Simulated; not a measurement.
# Zr2H3: properties of a relaxed candidate, part 3 of 3

Aim: for this structure of Zr2H3, compute bands, density of states and charges, tighten the relaxation and compute its phonons.

DFT PBE, scalar-relativistic, plane waves, PAW.

## 4. Phonons at the zone centre

input.yaml

```yaml
crystal:
  lattice:
    - [1.6618115341, 0.9594473532, 11.4215543497]
    - [-1.6618115341, 0.9594473532, 11.4215543497]
    - [0.0, -1.9188946564, 11.4215543539]
  atoms:
    - { symbol: Zr, position: [0.3700152492, 0.3700152492, 0.3700152492] }
    - { symbol: Zr, position: [0.5428782163, 0.5428782163, 0.5428782163] }
    - { symbol: Zr, position: [0.1236783263, 0.1236783263, 0.1236783263] }
    - { symbol: Zr, position: [0.9617803406, 0.9617803406, 0.9617803406] }
    - { symbol: H, position: [0.4327863524, 0.4327863524, 0.4327863524] }
    - { symbol: H, position: [0.8977828419, 0.8977828419, 0.8977828419] }
    - { symbol: H, position: [0.8087676834, 0.8087676834, 0.8087676834] }
    - { symbol: H, position: [0.1856301993, 0.1856301993, 0.1856301993] }
    - { symbol: H, position: [0.0619287209, 0.0619287209, 0.0619287209] }
    - { symbol: H, position: [0.6035230697, 0.6035230697, 0.6035230697] }
basis:
  ecutwfc: 420
kpoints:
  mp_grid: { grid: [12, 12, 12] }
hamiltonian:
  xc: pbe
scf:
  occupations: { method: fermi_dirac, width: 0.15 }
output:
  eigenvalues: true
phonons:
  method: dfpt
  eigenvectors: true
```

Started as:

```bash
dft run input.yaml --threads 4 --pin off --max-ram 8192MiB --backend cpu --events-out ev --progress --plain --runs-dir out
```

What it wrote:

```text
Warning: RAYON_NUM_THREADS=4 ignored (pool sized by the plan → 4); use --threads N
band count auto-derived: 38 (N_el = 54.0; filled up to band 27; 37 by the electrons, moments and atoms)
Engine: dft, aarch64-unknown-linux-gnu
Pseudopotentials: kind: paw
Pseudopotential: Zr, paw, valence charge 12, recommended cutoff 420 eV (normal), Zr.paw
Pseudopotential: H, paw, valence charge 1, recommended cutoff 420 eV (normal), H.paw
Functional definition: PBE
  parameter kappa = 0.804
  parameter beta = 0.06672455060314922
  exchange = pbe_x(kappa = kappa, mu = beta*pi^2/3)
  correlation = pbe_c(beta = beta)
Crystal: 10 atoms, lattice volume = 109.265 Å³
Basis set: ecut = 420 eV, 2157 PW (Γ), exchange–correlation on 160×160×160 points (8 copies of the dense FFT grid, shifted against one another)
Bands: 38, of which v1, the nominal top of the filled ones, is band 27 counted from 1 (26 counted from 0)
Symmetry: 6 space group operations
k-points: 476 of 1728 (irreducible under 2 space group operations, time reversal used)
Non-local potential: Zr, projectors of the file, l = 0: 3, l = 1: 2, l = 2: 2, l = 3: 2
Non-local potential: H, projectors of the file, l = 0: 2, l = 1: 1
PAW form: soft (Blöchl's): semilocal exchange-correlation on the pseudo side does not see the compensation charge
PAW one-centre angular grid: Zr, 590 points (default); XC on 64 Gauss nodes
PAW one-centre angular grid: H, 110 points (default); XC on 64 Gauss nodes
Initial density: superposition of atomic densities (neutral atoms: chi_scale 0, normalization atom), corrected by the library's trained network
Initial wavefunctions: pseudopotential atomic-orbital guess
Functional: x = pbe(κ = 0.804, μ = 0.2195149727645171), c = pbe(β = 0.06672455060314922)
SCF iter   1: F=—  HF=-16835.199810 eV  |F-HF|=—  |Δ(HF+E_count)|=         —  Δρ=5.45e-3  dr2=9.66e-2  ethr=1.77e-3  ⟨swp⟩=5.4  Hψ=70953  notcnv=0
preconditioner: auto → Kerker (q_TF=auto, 2.426 Å⁻¹)  [metal: Δε(μ)=0.002 eV  Ē_g=6.010 eV  σ=0.150 eV  W_gap=0.00  n_scr=32 (ndim 8)  ℏωp=16.7 eV  f_vac=0.000  D(μ)=3.81/eV (n_scr^D=32)]
SCF iter   2: F=—  HF=-16835.192468 eV  |F-HF|=—  |Δ(HF+E_count)|=   7.34e-3  Δρ=3.33e-3  dr2=3.63e-2  ethr=1.79e-4  ⟨swp⟩=1.0  Hψ=21896  notcnv=0
SCF iter   3: F=—  HF=-16835.188389 eV  |F-HF|=—  |Δ(HF+E_count)|=   4.08e-3  Δρ=5.79e-4  dr2=1.17e-3  ethr=6.72e-5  ⟨swp⟩=1.0  Hψ=18121  notcnv=0
SCF iter   4: F=—  HF=-16835.188256 eV  |F-HF|=—  |Δ(HF+E_count)|=   1.33e-4  Δρ=1.25e-4  dr2=2.34e-5  ethr=2.16e-6  ⟨swp⟩=2.3  Hψ=22143  notcnv=0
SCF iter   5: F=—  HF=-16835.188257 eV  |F-HF|=—  |Δ(HF+E_count)|=   1.57e-6  Δρ=3.40e-5  dr2=2.11e-6  ethr=4.33e-8  ⟨swp⟩=2.4  Hψ=27536  notcnv=0
SCF iter   6: F=—  HF=-16835.188149 eV  |F-HF|=—  |Δ(HF+E_count)|=   1.09e-4  Δρ=7.11e-6  dr2=9.16e-8  ethr=3.91e-9  ⟨swp⟩=2.0  Hψ=24117  notcnv=0
SCF iter   7: F=—  HF=-16835.188149 eV  |F-HF|=—  |Δ(HF+E_count)|=   7.75e-9  Δρ=1.58e-6  dr2=6.94e-9  ethr=1.70e-10  ⟨swp⟩=2.0  Hψ=26419  notcnv=0
SCF iter   8: F=—  HF=-16835.188149 eV  |F-HF|=—  |Δ(HF+E_count)|=  7.20e-10  Δρ=4.06e-7  dr2=2.95e-10  ethr=1.28e-11  ⟨swp⟩=2.0  Hψ=22880  notcnv=0
SCF iter   9: F=—  HF=-16835.188149 eV  |F-HF|=—  |Δ(HF+E_count)|=  2.55e-11  Δρ=9.34e-8  dr2=1.58e-11  ethr=1.00e-12  ⟨swp⟩=2.1  Hψ=24433  notcnv=0
SCF iter  10: F=-16835.188149 eV  HF=-16835.188149 eV  |F-HF|=3.64e-12  |Δ(HF+E_count)|=  3.64e-12  Δρ=2.04e-8  dr2=7.79e-13  ethr=1.00e-12  ⟨swp⟩=5.3  Hψ=65950  notcnv=0
the search or the solves at the SCF's close seem to have found levels that the self-consistency loop had missed (the run counts 2). By its estimate they hold under 1e-12 electrons; where the run keeps them, the occupations were computed again with them
SCF 1 converged in 10 iterations: F = -16835.188149 eV  dr2 = 7.79e-13
DFPT response loops at Γ: preconditioner auto → Kerker (q_TF=auto, 2.426 Å⁻¹) (partly filled bands, converged f_vac=0.000); β = 1.00, the filter's whole step (`scf.mixing.beta` (0.50) is not read by the response loops under this deck's `scf.mixing.preconditioner`; to damp them name `kerker` or `kerker_dos`, under which they read `scf.mixing.beta`, and type it under 1.00, their step now; both keys bind the ground state too); Broyden in place of MSR1
the response loops of the zone centre start from zero, take more passes and end by a threshold: the memory limit or budget leaves too little room for the subspace of the ground state's own states beside the solves, or none could be made (phonons.method)
```

Wall time 35 min (4 threads of Arm Neoverse V2, shared host).

Time ran out before the run ended; nothing from it is used below.

## 5. Outcome

This closing draws on all 3 parts.

```
                 quantity                 value
                      gap          none (metal)
states at the Fermi level  2.84 per eV per cell
```

It comes out metallic. Of the projected weight within 0.25 eV of the Fermi level, the largest part is Zr 4d (95 %).
